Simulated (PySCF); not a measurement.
# C5H10OSe: a tour of settings

Aim: see how C5H10OSe (`COC[C@@H]1CC[Se]1`) answers to the choice of functional, basis, grid and SCF options, and what happens with inputs that are wrong on purpose.

The runs use PySCF 2.14.0, with density-fitted response routines of our own; the level of theory stands in each step. All values are computed, except where a source is named. Atoms are numbered from 0 throughout.

## 1. The molecule as given

17 atoms, charge 0, multiplicity 1; geometry from: GFN2-xTB.

Bonds of the start (Å): C0–O1 1.41, O1–C2 1.41, C2–C3 1.52, C3–C4 1.53, C4–C5 1.53, C5–Se6 1.99, Se6–C3 2.00, C0–H7 1.10, C0–H8 1.10, C0–H9 1.09, C2–H10 1.09, C2–H11 1.10, C3–H12 1.09, C4–H13 1.09, C4–H14 1.09, C5–H15 1.09, C5–H16 1.09.

## 2. Ultraviolet spectrum: KT2/def2-SVPD

The job: settings as JSON, then the geometry in Å.

```
{"job": {"kind": "uv", "xc": "KT2", "basis": "def2-SVPD", "nstates": 12, "ntriplets": 0, "tda": true}, "charge": 0, "multiplicity": 1}
C      2.657425     0.427816    -0.044555
O      1.635199     0.659173    -0.983858
C      0.626179    -0.319580    -1.011939
C     -0.278286    -0.234691     0.205601
C     -1.739605    -0.662056     0.064183
C     -2.391254     0.509440     0.798024
Se    -0.773095     1.656127     0.626290
H      3.107148    -0.561873    -0.189519
H      2.296531     0.511067     0.986205
H      3.407017     1.196906    -0.218587
H      0.050392    -0.100030    -1.915104
H      1.060106    -1.328491    -1.099050
H      0.192557    -0.672596     1.089071
H     -2.032830    -0.670373    -0.986271
H     -1.961810    -1.640564     0.492828
H     -3.274703     0.933972     0.327090
H     -2.587969     0.307786     1.849684
```

Level: TDA KT2/def2-SVPD, vertical, gas phase, core orbitals frozen in the response.

The run is started by

```
$ OMP_NUM_THREADS=1 python probes_run.py task.json out
```

This one command runs all jobs of the session in turn.

Log:

```text
coarse grid: 63136 points
cycle   1  E = -2686.5931155678  dE = -2.662e-01  |g| = 6.767e-01  |ddm| = 7.122e+00
cycle   2  E = -2686.2611225857  dE =  3.320e-01  |g| = 1.411e+00  |ddm| = 2.838e+00
cycle   3  E = -2686.6907487405  dE = -4.296e-01  |g| = 1.830e-01  |ddm| = 2.107e+00
cycle   4  E = -2686.6970892746  dE = -6.341e-03  |g| = 7.313e-02  |ddm| = 4.059e-01
cycle   5  E = -2686.6980582062  dE = -9.689e-04  |g| = 3.426e-02  |ddm| = 2.115e-01
cycle   6  E = -2686.6983664259  dE = -3.082e-04  |g| = 1.115e-02  |ddm| = 7.883e-02
cycle   7  E = -2686.6983980782  dE = -3.165e-05  |g| = 2.207e-03  |ddm| = 2.198e-02
cycle   8  E = -2686.6983992482  dE = -1.170e-06  |g| = 9.077e-04  |ddm| = 5.305e-03
final grid: 134048 points
cycle   9  E = -2686.6983133081  dE =  5.108e-07  |g| = 1.915e-03  |ddm| = 2.017e-02
cycle  10  E = -2686.6983097097  dE =  3.598e-06  |g| = 4.132e-03  |ddm| = 1.152e-02
cycle  11  E = -2686.6983142815  dE = -4.572e-06  |g| = 2.131e-04  |ddm| = 7.653e-03
cycle  12  E = -2686.6983142937  dE = -1.217e-08  |g| = 5.146e-05  |ddm| = 4.277e-04
cycle  13  E = -2686.6983142944  dE = -7.449e-10  |g| = 8.707e-06  |ddm| = 1.266e-04
converged SCF energy = -2686.6983142944

Static polarisability (au): isotropic 95.869, principal 79.422 98.886 109.299

Singlet excitations
state   eV       nm        f      main configurations
  1   3.6738    337.5   0.00025   H->L 1.00
  2   4.8000    258.3   0.00891   H-1->L 0.63, H->L+1 0.31
  3   4.8290    256.7   0.02159   H->L+1 0.55, H-1->L 0.36
  4   4.9508    250.4   0.02326   H->L+2 0.87, H->L+1 0.12
  5   5.4922    225.7   0.02706   H->L+3 0.99
  6   5.6286    220.3   0.00441   H->L+4 0.98
  7   5.8752    211.0   0.03475   H-2->L 0.72, H->L+5 0.11, H-1->L+1 0.09
  8   5.9619    208.0   0.00266   H-1->L+1 0.90
  9   6.0841    203.8   0.04990   H->L+5 0.78, H-2->L 0.11
 10   6.1441    201.8   0.01077   H->L+6 0.88
 11   6.1707    200.9   0.00756   H-1->L+2 1.00
 12   6.4230    193.0   0.00098   H-4->L 0.80, H-3->L 0.09
```

Run time: 52 s. Hardware: 1 thread of Arm Neoverse V1, shared host; peak memory 0.78 GiB.

Frontier orbitals and where they lie:

| orbital | eV | atoms |
| --- | --- | --- |
| HOMO−3 | -7.63 | Se6 27 %, C5 23 %, C3 15 % |
| HOMO−2 | -6.97 | Se6 43 %, C3 14 %, C4 12 % |
| HOMO−1 | -6.22 | O1 60 %, C0 10 %, C2 7 % |
| HOMO | -4.95 | Se6 73 %, C5 9 %, C3 8 % |
| LUMO | -1.49 | Se6 52 %, C3 16 %, C5 14 % |
| LUMO+1 | -0.30 | Se6 38 %, C5 14 %, C3 11 % |
| LUMO+2 | -0.06 | Se6 21 %, H12 10 %, C4 9 % |

With each of the 12 states as a Gaussian band of 0.4 eV half-width at 1/e, the curve within the window shown has maxima at 251 nm (ε 2,300), 207 nm (ε 4,300) L/(mol cm). Beyond the last state computed it falls off for lack of states. The curve at chosen wavelengths:

```
 nm  ε (L/mol/cm)
184           298
193          1849
201          3771
210          4126
219          3038
228          2143
236          1919
245          2139
254          2227
262          1878
271          1211
280           621
289           264
297           110
306            39
315            17
324            12
332            11
341            10
350             9
358             8
367             6
376             4
385             3
393             2
402             1
```

Ground-state properties from the same run:

| property | computed |
| --- | --- |
| dipole moment (D) | 2.54 |
| polarisability (Å³) | 14.21 |
| HOMO–LUMO gap (eV) | 3.46 |
| −ε(HOMO) (eV) | 4.95 |

## 3. Spin-spin couplings: OPBE/pcSseg-1+pcJ-1

The job, as its differences from that of step 2:

```diff
@@ -1,2 +1,2 @@
-{"job": {"kind": "uv", "xc": "KT2", "basis": "def2-SVPD", "nstates": 12, "ntriplets": 0, "tda": true}, "charge": 0, "multiplicity": 1}
+{"job": {"kind": "j", "xc": "OPBE", "basis": "pcJ-1", "scf": {"diis": false, "max_cycle": 71}}, "charge": 0, "multiplicity": 1}
 C      2.657425     0.427816    -0.044555
```

With the program's defaults for keys left out, this is: OPBE/pcJ-1 Se:pcSseg-1 indirect spin-spin coupling, non-relativistic, gas phase.

Log:

```text
final grid: 134048 points
cycle   1  E = -2673.5312135952  dE = -4.408e-01  |g| = 8.822e-01  |ddm| = 3.495e+00
cycle   2  E = -2673.3177068738  dE =  2.135e-01  |g| = 1.242e+00  |ddm| = 2.060e+00
cycle   3  E = -2672.6868509768  dE =  6.309e-01  |g| = 2.275e+00  |ddm| = 2.843e+00
cycle   4  E = -2665.5205877627  dE =  7.166e+00  |g| = 4.243e+00  |ddm| = 1.303e+01
cycle   5  E = -2613.9443754846  dE =  5.158e+01  |g| = 1.614e+01  |ddm| = 1.894e+01
cycle   6  E = -2525.5865309228  dE =  8.836e+01  |g| = 1.767e+01  |ddm| = 3.256e+01
cycle   7  E = -2010.7421616150  dE =  5.148e+02  |g| = 3.458e+01  |ddm| = 4.360e+01
cycle   8  E = -2179.0274338653  dE = -1.683e+02  |g| = 3.884e+01  |ddm| = 4.852e+01
cycle   9  E = -1824.0991904380  dE =  3.549e+02  |g| = 4.152e+01  |ddm| = 4.723e+01
cycle  10  E = -2174.2039957817  dE = -3.501e+02  |g| = 4.230e+01  |ddm| = 4.802e+01
[... 51 cycles left out ...]
cycle  62  E = -2174.1510299221  dE = -3.499e+02  |g| = 4.234e+01  |ddm| = 4.806e+01
cycle  63  E = -1824.2672276371  dE =  3.499e+02  |g| = 4.170e+01  |ddm| = 4.806e+01
cycle  64  E = -2174.1510299221  dE = -3.499e+02  |g| = 4.234e+01  |ddm| = 4.806e+01
cycle  65  E = -1824.2672276371  dE =  3.499e+02  |g| = 4.170e+01  |ddm| = 4.806e+01
cycle  66  E = -2174.1510299221  dE = -3.499e+02  |g| = 4.234e+01  |ddm| = 4.806e+01
cycle  67  E = -1824.2672276371  dE =  3.499e+02  |g| = 4.170e+01  |ddm| = 4.806e+01
cycle  68  E = -2174.1510299221  dE = -3.499e+02  |g| = 4.234e+01  |ddm| = 4.806e+01
cycle  69  E = -1824.2672276371  dE =  3.499e+02  |g| = 4.170e+01  |ddm| = 4.806e+01
cycle  70  E = -2174.1510299221  dE = -3.499e+02  |g| = 4.234e+01  |ddm| = 4.806e+01
cycle  71  E = -1824.2672276371  dE =  3.499e+02  |g| = 4.170e+01  |ddm| = 4.806e+01
SCF not converged, last energy = -1824.2672276371
```

It took 3.7 min on 1 thread of Arm Neoverse V1, shared host; peak memory 0.98 GiB.

Why it failed: The SCF swings between two densities 349.88 Eh apart: plain iteration without DIIS overshoots. Cure: turn DIIS on. Numbers printed on the way are no properties of the molecule.

## 4. Nuclear shieldings: BLYP/pcSseg-1

The job, as its differences from that of step 3:

```diff
@@ -1,2 +1,2 @@
-{"job": {"kind": "j", "xc": "OPBE", "basis": "pcJ-1", "scf": {"diis": false, "max_cycle": 71}}, "charge": 0, "multiplicity": 1}
+{"job": {"kind": "nmr", "xc": "BLYP", "basis": "pcSseg-1", "pop": true, "grid": 4}, "charge": 0, "multiplicity": 1}
 C      2.657425     0.427816    -0.044555
```

Level: GIAO BLYP/pcSseg-1 NMR shielding, non-relativistic, gas phase.

Log:

```text
coarse grid: 63136 points
cycle   1  E = -2672.7829047838  dE = -3.666e-01  |g| = 1.104e+00  |ddm| = 3.812e+00
cycle   2  E = -2672.3936094565  dE =  3.893e-01  |g| = 1.655e+00  |ddm| = 2.724e+00
cycle   3  E = -2672.8780554682  dE = -4.844e-01  |g| = 4.638e-01  |ddm| = 2.466e+00
cycle   4  E = -2672.9184608696  dE = -4.041e-02  |g| = 9.395e-02  |ddm| = 4.483e-01
cycle   5  E = -2672.9196707545  dE = -1.210e-03  |g| = 5.143e-02  |ddm| = 1.035e-01
cycle   6  E = -2672.9202603708  dE = -5.896e-04  |g| = 1.406e-02  |ddm| = 5.421e-02
cycle   7  E = -2672.9203117024  dE = -5.133e-05  |g| = 6.136e-03  |ddm| = 2.170e-02
cycle   8  E = -2672.9203195099  dE = -7.807e-06  |g| = 1.404e-03  |ddm| = 5.894e-03
final grid: 358568 points
cycle   9  E = -2672.9202434856  dE =  1.595e-06  |g| = 3.039e-03  |ddm| = 4.962e-03
cycle  10  E = -2672.9202335649  dE =  9.921e-06  |g| = 7.097e-03  |ddm| = 9.544e-03
cycle  11  E = -2672.9202456013  dE = -1.204e-05  |g| = 3.913e-04  |ddm| = 6.963e-03
cycle  12  E = -2672.9202456437  dE = -4.246e-08  |g| = 7.735e-05  |ddm| = 4.939e-04
cycle  13  E = -2672.9202456451  dE = -1.348e-09  |g| = 1.936e-05  |ddm| = 8.432e-05
cycle  14  E = -2672.9202456452  dE = -9.277e-11  |g| = 4.141e-06  |ddm| = 1.925e-05
converged SCF energy = -2672.9202456452

GIAO shielding tensors (ppm)
atom      isotropic    diamagn.    paramagn.     s11        s22        s33       span
  0 C      116.142     243.997    -127.855     78.538     94.717    175.173     96.635
  1 O      279.900     395.179    -115.279    228.445    290.738    320.517     92.072
  2 C       92.360     244.136    -151.776     63.943     80.652    132.485     68.542
  3 C      124.866     249.535    -124.669     77.996    133.988    162.614     84.617
  4 C      142.352     247.316    -104.964    118.209    145.368    163.478     45.269
  5 C      154.677     249.413     -94.736    135.735    153.615    174.679     38.944
  6 Se    1269.112    2999.459   -1730.348    441.247   1214.536   2151.553   1710.306
  7 H       28.799      28.823      -0.023     24.853     26.435     35.111     10.258
  8 H       28.263      30.992      -2.730     23.269     27.456     34.063     10.794
  9 H       28.053      28.061      -0.008     24.495     25.267     34.396      9.901
 10 H       28.081      30.885      -2.804     23.849     28.073     32.321      8.472
 11 H       28.089      30.732      -2.643     24.726     27.492     32.049      7.323
 12 H       26.901      33.211      -6.310     23.524     26.999     30.180      6.656
 13 H       29.137      30.996      -1.859     25.437     28.402     33.571      8.134
 14 H       29.311      29.795      -0.484     24.956     26.224     36.754     11.797
 15 H       29.234      29.108       0.126     24.787     26.381     36.534     11.747
 16 H       28.273      29.884      -1.611     23.939     26.501     34.379     10.440
```

It took 64 s on 1 thread of Arm Neoverse V1, shared host; peak memory 0.94 GiB.

Shifts follow as δ = σ(reference) − σ, with reference shieldings (ppm) from runs at the same level and on the same kind of geometry: ¹H TMS 31.80, ¹³C TMS 178.1, ¹⁷O H2O 335.6, ⁷⁷Se Me2Se 1577. The references are single molecules in the gas phase, so shifts against H2O, NH3, PH3, H3PO4 or CFCl3 are not on the usual liquid scales and can be off by tens of ppm. Atoms listed in one row are averaged.

| atoms | environment | σ (ppm) | δ (ppm) |
| --- | --- | --- | --- |
| C2 | sp3 CH2 bonded to O | 92.4 | 85.7 |
| C0 | methyl carbon bonded to O | 116.1 | 61.9 |
| C3 | sp3 CH bonded to Se | 124.9 | 53.2 |
| C4 | sp3 CH2 in a ring | 142.4 | 35.7 |
| C5 | sp3 CH2 bonded to Se | 154.7 | 23.4 |
| H12 | hydrogen on an sp3 CH bonded to Se | 26.90 | 4.90 |
| H10 | hydrogen on an sp3 CH2 bonded to O | 28.08 | 3.72 |
| H11 | hydrogen on an sp3 CH2 bonded to O | 28.09 | 3.71 |
| H16 | hydrogen on an sp3 CH2 bonded to Se | 28.27 | 3.53 |
| H7, H8, H9 | hydrogen on a methyl carbon bonded to O | 28.37 | 3.43 |
| H13 | hydrogen on an sp3 CH2 in a ring | 29.14 | 2.66 |
| H15 | hydrogen on an sp3 CH2 bonded to Se | 29.23 | 2.57 |
| H14 | hydrogen on an sp3 CH2 in a ring | 29.31 | 2.49 |
| O1 | ether oxygen | 279.9 | 55.7 |
| Se6 | selenium bonded to 2 C, in a 4-membered ring | 1269 | 308 |

The run also stored atomic charges by several schemes (e):

| atoms | Mulliken | IAO | Hirshfeld | ESP fit |
| --- | --- | --- | --- | --- |
| C0 | 0.07 | -0.19 | -0.02 | 0.18 |
| O1 | -0.48 | -0.37 | -0.13 | -0.31 |
| C2 | 0.27 | -0.05 | 0.01 | -0.15 |
| C3 | -0.38 | -0.19 | -0.03 | 0.00 |
| C4 | -0.03 | -0.25 | -0.06 | -0.26 |
| C5 | -0.17 | -0.34 | -0.07 | -0.04 |
| Se6 | -0.06 | 0.07 | 0.01 | -0.14 |

Mayer bond orders: C0–O1 0.96, O1–C2 0.97, C2–C3 0.97, C3–C4 0.99, C4–C5 1.05, C5–Se6 1.02, Se6–C3 1.01.

Ring of atoms C3, C4, C5, Se6: NICS(0) -2.6, NICS(1) 0.1, NICS(1)zz 8.3 ppm (means of both faces). The ring holds saturated atoms, so no π current runs round it: these values come from its σ bonds, any local π bonds and neighbouring rings, and say nothing of aromaticity.

(Part 1 of 2 ends here.)
